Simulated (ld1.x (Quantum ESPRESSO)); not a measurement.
**A PAW potential for W, from input to tests**

Task: generate the file, and judge it by its errors in other configurations, its logarithmic derivatives, its ghosts and its cutoff.

Method: ld1.x (Quantum ESPRESSO) 7.5, PBEsol, scalar-relativistic.

### Step 1. The design

Typed settings, in words:

```
element                 : tungsten (W, Z = 74)
type                    : PAW
frozen core             : [Kr] 4d10
valence charge          : 28
reference configuration : 4f14 5s2 5p6 5d4 6s2 6p0
partial waves           : 5s (bound): rcut 1.70, rcutus 1.95 bohr; 6s (bound): rcut 1.70, rcutus 1.95 bohr; 5p (bound): rcut 1.65, rcutus 1.80 bohr; 6p (bound, empty): rcut 1.65, rcutus 1.80 bohr; 5d (bound): rcut 2.10, rcutus 2.75 bohr; 5d channel at 4.35 Ry: rcut 2.10, rcutus 2.75 bohr; 4f (bound): rcut 0.70, rcutus 0.90 bohr; 4f channel at 2.35 Ry: rcut 0.70, rcutus 0.90 bohr
local potential         : all-electron potential smoothed inside 1.00 bohr (lloc = -1)
core correction         : Bessel-smoothed model core inside 0.45 bohr
augmentation charge     : BESSEL, radius 0.55 bohr
```

The outer shells as boxes (Hund's rule for the drawing; the calculation is spin-unpolarised):

```
[Kr] core
4d [↑↓][↑↓][↑↓][↑↓][↑↓]
4f [↑↓][↑↓][↑↓][↑↓][↑↓][↑↓][↑↓]
5s [↑↓]
5p [↑↓][↑↓][↑↓]
5d [↑ ][↑ ][↑ ][↑ ][  ]
6s [↑↓]
6p [  ][  ][  ]
```

### Step 2. The generation run

File W.in:

```
 &input
   title='W', zed=74., rel=1, dft='PBESOL', iswitch=3,
   config='[Xe] 4f14 5d4 6s2 6p0',
   nld=4, rlderiv=3.00, eminld=-8.0, emaxld=5.0, deld=0.04
 /
 &inputp
   pseudotype=3, lpaw=.true., tm=.true., lloc=-1, rcloc=1.00,
   nlcc=.true., new_core_ps=.true., rcore=0.45,
   which_augfun='BESSEL', rmatch_augfun=0.55,
   file_pseudopw='W.UPF', file_wfcaegen='ae.wfc', file_wfcncgen='nc.wfc', file_beta='beta', file_chi='chi', file_wfcusgen='us.wfc'
 /
8
5S  1  0   2.00   0.00  1.70  1.95  0.0
6S  2  0   2.00   0.00  1.70  1.95  0.0
5P  2  1   6.00   0.00  1.65  1.80  0.0
6P  3  1   0.00   0.00  1.65  1.80  0.0
5D  3  2   4.00   0.00  2.10  2.75  0.0
5D  3  2   0.00   4.35  2.10  2.75  0.0
4F  4  3  14.00   0.00  0.70  0.90  0.0
4F  4  3   0.00   2.35  0.70  0.90  0.0
 &test
   configts(1)='4f14 5s2 5p6 5d4 6s2 6p0'
 /
```

Launch:

```
ld1.x < W.in > W.out
```

What the program wrote to W.out (without the banner and most projector matrices):

```text
     Program LD1 v.7.5
     --------------------------- All-electron run ----------------------------

     W
     scalar relativistic calculation

     atomic number is 74.00
     dft =PBESOL   lsd =0 sic =0 latt =0  beta=0.20 tr2=1.0E-14
     Exchange-correlation= PBESOL
                           (   1   4  10   8   0   0   0)
     mesh =1273 r(mesh) =  99.08072 a.u. xmin = -7.00 dx = 0.01250
     1 Ry =  13.60569312 eV, c = 137.03599908

     n l     nl                  e(Ry)          e(Ha)          e(eV)
     1 0     1S 1( 2.00)     -5106.1401     -2553.0700    -69472.5750
     2 0     2S 1( 2.00)      -881.3270      -440.6635    -11991.0646
     2 1     2P 1( 6.00)      -770.7920      -385.3960    -10487.1593
     3 0     3S 1( 2.00)      -202.9587      -101.4793     -2761.3933
     3 1     3P 1( 6.00)      -170.2322       -85.1161     -2316.1277
     4 0     4S 1( 2.00)       -41.8458       -20.9229      -569.3409
     4 1     4P 1( 6.00)       -31.1112       -15.5556      -423.2890
     3 2     3D 1(10.00)      -132.5923       -66.2962     -1804.0105
     5 0     5S 1( 2.00)        -5.8143        -2.9071       -79.1074
     5 1     5P 1( 6.00)        -3.1767        -1.5883       -43.2212
     4 2     4D 1(10.00)       -17.5123        -8.7561      -238.2667
     4 3     4F 1(14.00)        -2.4430        -1.2215       -33.2382
     5 2     5D 1( 4.00)        -0.3316        -0.1658        -4.5117
     6 0     6S 1( 2.00)        -0.4223        -0.2112        -5.7458
     6 1     6P 1( 0.00)        -0.0979        -0.0489        -1.3315

     final scf error:  2.3E-15 reached in  33 iterations

     Etot =  -32275.537659 Ry,  -16137.768830 Ha, -439131.060773 eV

     Ekin =   35567.121355 Ry,   17783.560677 Ha,  483915.338422 eV
     Encl =  -79818.466412 Ry,  -39909.233206 Ha,-1085985.559547 eV
     Eh   =   12611.683664 Ry,    6305.841832 Ha,  171590.697692 eV
     Exc  =    -635.876266 Ry,    -317.938133 Ha,   -8651.537340 eV

     normalization and overlap integrals

     s(1S/1S) =  1.000000  <r> =   0.0183  <r2> =    0.0005  r(max) =   0.0115
     s(2S/2S) =  1.000000  <r> =   0.0776  <r2> =    0.0071  r(max) =   0.0653
     s(2P/2P) =  1.000000  <r> =   0.0694  <r2> =    0.0059  r(max) =   0.0541
     s(3S/3S) =  1.000000  <r> =   0.2011  <r2> =    0.0462  r(max) =   0.1842
     s(3P/3P) =  1.000000  <r> =   0.2014  <r2> =    0.0470  r(max) =   0.1842
     s(4S/4S) =  1.000000  <r> =   0.4496  <r2> =    0.2282  r(max) =   0.4204
     s(4P/4P) =  1.000000  <r> =   0.4781  <r2> =    0.2601  r(max) =   0.4419
     s(3D/3D) =  1.000000  <r> =   0.1824  <r2> =    0.0390  r(max) =   0.1490
     s(5S/5S) =  1.000000  <r> =   1.0667  <r2> =    1.2791  r(max) =   0.9593
     s(5P/5P) =  1.000000  <r> =   1.2493  <r2> =    1.7719  r(max) =   1.0870
     s(4D/4D) =  1.000000  <r> =   0.5115  <r2> =    0.3032  r(max) =   0.4531
     s(4F/4F) =  1.000000  <r> =   0.6078  <r2> =    0.4646  r(max) =   0.4310
     s(5D/5D) =  1.000000  <r> =   2.0716  <r2> =    5.2601  r(max) =   1.4858
     s(6S/6S) =  1.000000  <r> =   3.1621  <r2> =   11.4190  r(max) =   2.6404
     s(6P/6P) =  1.000000  <r> =   4.7859  <r2> =   27.0086  r(max) =   3.7004

     ------------------------ End of All-electron run ------------------------

     --------------------- Generating PAW atomic setup --------------------

      Generating local potential from pseudized AE potential:
      Matching radius rcloc =   1.0000

      Local pseudo, rcloc= 0.996 Estimated cut-off energy=    25.01 Ry

      Computing core charge for nlcc:

       r > 0.45 : true rho core
      Core charge pseudized with two Bessel functions
      Integrated core pseudo-charge :  21.94
      Wfc-us  5S rcutus= 1.956  Estimated cut-off energy=    14.96 Ry
      Wfc-us  6S rcutus= 1.956  Estimated cut-off energy=    30.46 Ry
      Wfc-us  5P rcutus= 1.815  Estimated cut-off energy=    25.60 Ry
      Wfc-us  6P rcutus= 1.815  Estimated cut-off energy=    45.82 Ry
      Wfc-us  5D rcutus= 2.776  Estimated cut-off energy=    15.19 Ry
      Wfc-us  5D rcutus= 2.776  Estimated cut-off energy=    17.81 Ry
      Wfc-us  4F rcutus= 0.901  Estimated cut-off energy=   196.19 Ry
      Wfc-us  4F rcutus= 0.901  Estimated cut-off energy=   307.29 Ry

     Required augmentation: BESSEL   radius:    0.550000
     Suggested rho cutoff for augmentation: 504.70 Ry

     Estimated PAW energy =-1299.588519 Ryd

     The PAW screened D coefficients
    15.55411    13.95000     0.00000     0.00000     0.00000     0.00000
     0.00000     0.00000
    13.95000    10.73006     0.00000     0.00000     0.00000     0.00000
     0.00000     0.00000
     0.00000     0.00000     4.79296     2.13235     0.00000     0.00000
     0.00000     0.00000
     0.00000     0.00000     2.13235     0.79431     0.00000     0.00000
     0.00000     0.00000
     0.00000     0.00000     0.00000     0.00000    -0.10446     0.09699
     0.00000     0.00000
     0.00000     0.00000     0.00000     0.00000     0.09699     0.62600
     0.00000     0.00000
     0.00000     0.00000     0.00000     0.00000     0.00000     0.00000
    -7.17365    -4.65261
     0.00000     0.00000     0.00000     0.00000     0.00000     0.00000
    -4.65261    -4.83474

     The PAW descreened D coefficients (US)
     1.09707   -16.97728     0.00000     0.00000     0.00000     0.00000
     0.00000     0.00000
   -16.97728   -14.70397     0.00000     0.00000     0.00000     0.00000
     0.00000     0.00000
     0.00000     0.00000    -0.35690    -4.72115     0.00000     0.00000
     0.00000     0.00000
     0.00000     0.00000    -4.72115    -2.53242     0.00000     0.00000
     0.00000     0.00000
     0.00000     0.00000     0.00000     0.00000    26.55656    20.07095
     0.00000     0.00000
     0.00000     0.00000     0.00000     0.00000    20.07095     4.78164
     0.00000     0.00000
     0.00000     0.00000     0.00000     0.00000     0.00000     0.00000
    24.82394    11.27024
     0.00000     0.00000     0.00000     0.00000     0.00000     0.00000
    11.27024     2.64124

     ------------------- End of pseudopotential generation -------------------

     [... the all-electron block is printed once more ...]


     Computing logarithmic derivative in   3.01080
     Computing logarithmic derivative in   3.01080
     Computing the partial wave expansion
     R is outside the sphere for l=    0 j= 0.00
     R is outside the sphere for l=    0 j= 0.00
     R is outside the sphere for l=    1 j= 0.00
     R is outside the sphere for l=    1 j= 0.00
     R is outside the sphere for l=    2 j= 0.00
     R is outside the sphere for l=    2 j= 0.00
     R is outside the sphere for l=    3 j= 0.00
     R is outside the sphere for l=    3 j= 0.00

     ---------------------- Testing the pseudopotential ----------------------

     W
     scalar relativistic calculation

     atomic number is 74.00   valence charge is 28.00
     dft = SLA  PW   PSX  PSC   lsd =0 sic =0 latt =0  beta=0.20 tr2=1.0E-14
     mesh =1273 r(mesh) =  99.08072 xmin = -7.00 dx = 0.01250

     n l     nl             e AE (Ry)        e PS (Ry)    De AE-PS (Ry)
     4 3     4F   1(14.00)       -2.44296       -2.44292       -0.00004
     1 0     5S   1( 2.00)       -5.81428       -5.81427       -0.00001
     2 1     5P   1( 6.00)       -3.17670       -3.17669       -0.00001
     3 2     5D   1( 4.00)       -0.33160       -0.33157       -0.00003
     2 0     6S   1( 2.00)       -0.42231       -0.42232        0.00001
     3 1     6P   1( 0.00)       -0.09787       -0.09787       -0.00000

     eps = 1.9E-15  iter = 19

     Etot =  -32275.537659 Ry,  -16137.768830 Ha, -439131.060773 eV
     Etotps = -1299.588705 Ry,    -649.794353 Ha,  -17681.805108 eV

     Ekin =    1282.454825 Ry,     641.227413 Ha,   17448.686799 eV
     Encl =   -2643.374939 Ry,   -1321.687469 Ha,  -35964.948225 eV
     Ehrt =     697.207847 Ry,     348.603923 Ha,    9485.996003 eV
     Ecxc =    -635.876438 Ry,    -317.938219 Ha,   -8651.539685 eV
     (Ecc =     -87.219449 Ry,     -43.609725 Ha,   -1186.681059 eV)

     ---------------------- End of pseudopotential test ----------------------
```

Wall time 3.6 s (1 thread of Neoverse-V1, shared host). (Generation and the later configuration tests together.)

All-electron and pseudo partial waves u(r) = r·R(r), from the program's wave files:

```
r (bohr)    6s AE    6s PS   4f AE   4f PS
   0.138   0.1258   0.2945  0.3611  0.0127
   0.275  -0.1136   0.5446  1.0568  0.1553
   0.413  -0.1537   0.7197  1.3017  0.5148
   0.550   0.0538   0.7976  1.2198  0.8799
   0.688   0.2348   0.7772  1.0287  0.9765
   0.825   0.3003   0.6724  0.8304  0.8306
   0.963   0.2653   0.5069  0.6552  0.6552
   1.100   0.1680   0.3132  0.5124  0.5124
   1.238   0.0408   0.1166  0.3979  0.3979
   1.375  -0.0914  -0.0599  0.3089  0.3089
   1.513  -0.2165  -0.2081  0.2392  0.2392
   1.650  -0.3256  -0.3253  0.1858  0.1858
   1.788  -0.4174  -0.4178  0.1442  0.1442
   1.925  -0.4903  -0.4903  0.1123  0.1123
   2.062  -0.5463  -0.5463  0.0877  0.0877
   2.200  -0.5873  -0.5873  0.0685  0.0685
   2.338  -0.6148  -0.6148  0.0536  0.0536
   2.475  -0.6309  -0.6309  0.0421  0.0421
   2.613  -0.6374  -0.6374  0.0331  0.0331
   2.750  -0.6360  -0.6360  0.0261  0.0261
   2.888  -0.6282  -0.6282  0.0206  0.0206
   3.025  -0.6152  -0.6152  0.0163  0.0163
   3.162  -0.5983  -0.5983  0.0129  0.0129
   3.300  -0.5781  -0.5781  0.0102  0.0102
   3.438  -0.5556  -0.5556  0.0081  0.0081
   3.575  -0.5316  -0.5316  0.0064  0.0064
```

(Continued in part 2 of 2.)
